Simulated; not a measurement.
# LiScBr3: the cost of one run

Method: DFT PBE, scalar-relativistic, plane waves, PAW.

## (1) The system as given

Symmetry: R-3, No. 148, trigonal system. Conventional cell: a = 6.809 Å, b = 6.809 Å, c = 18.856 Å, α = 90.00°, β = 90.00°, γ = 120.00°. Around Li (site symmetry 3) lie 6 Br at 2.51 to 2.79 Å. Around Sc (site symmetry 3) lie 6 Br at 2.78 to 2.95 Å. Br (site symmetry 1) is surrounded by 2 Li at 2.51 to 2.79 Å and 2 Sc at 2.78 to 2.95 Å.

Coordinates:

```xyz
10
Lattice="3.4044 1.9655 6.2855 -3.4044 1.9655 6.2855 0.0000 -3.9311 6.2855" Properties=species:S:1:pos:R:3 pbc="T T T"
Li    0.0000    0.0000   16.0949
Li    0.0000    0.0000    2.7615
Sc    0.0000    0.0000   12.1545
Sc    0.0000    0.0000    6.7019
Br    2.4833   -0.0937    7.9539
Br   -1.3228   -2.1038    7.9539
Br   -1.1606    2.1975    7.9539
Br   -2.4833    0.0937   10.9024
Br    1.3228    2.1038   10.9024
Br    1.1606   -2.1975   10.9024
```

(A quick probe on a coarse mesh, which set the mesh and smearing, is not shown.)

## (3) Coarse relaxation

File input.yaml:

```yaml
crystal:
  lattice:
    - [3.4043917313, 1.9655264825, 6.2854624071]
    - [-3.4043917313, 1.9655264825, 6.2854624071]
    - [0.0, -3.9310529649, 6.2854624071]
  atoms:
    - { symbol: Li, position: [0.85355, 0.85355, 0.85355] }
    - { symbol: Li, position: [0.14645, 0.14645, 0.14645] }
    - { symbol: Sc, position: [0.64458, 0.64458, 0.64458] }
    - { symbol: Sc, position: [0.35542, 0.35542, 0.35542] }
    - { symbol: Br, position: [0.7786, 0.04915, 0.4377] }
    - { symbol: Br, position: [0.04915, 0.4377, 0.7786] }
    - { symbol: Br, position: [0.4377, 0.7786, 0.04915] }
    - { symbol: Br, position: [0.2214, 0.95085, 0.5623] }
    - { symbol: Br, position: [0.95085, 0.5623, 0.2214] }
    - { symbol: Br, position: [0.5623, 0.2214, 0.95085] }
basis:
  ecutwfc: 420
kpoints:
  mp_grid: { grid: [3, 3, 3] }
hamiltonian:
  xc: pbe
scf:
  occupations: { method: gaussian, width: 0.1 }
  lower_state_search: "off"
output:
  forces: true
  stress: true
  eigenvalues: true
relax:
  adjacent_minimum: "off"
  f_tol: 0.04
  max_steps: 70
  cell: { stress_tol: 0.4 }
```

On the command line:

```
$ dft run input.yaml --threads 1 --pin off --max-ram 2560MiB --backend cpu --events-out ev --progress --plain --runs-dir out
```

What time and memory should one allow on 1 thread of Oxide Virtual Turin-like (Zen 5), shared host?

About 35 s, with a peak of 0.57 GiB.
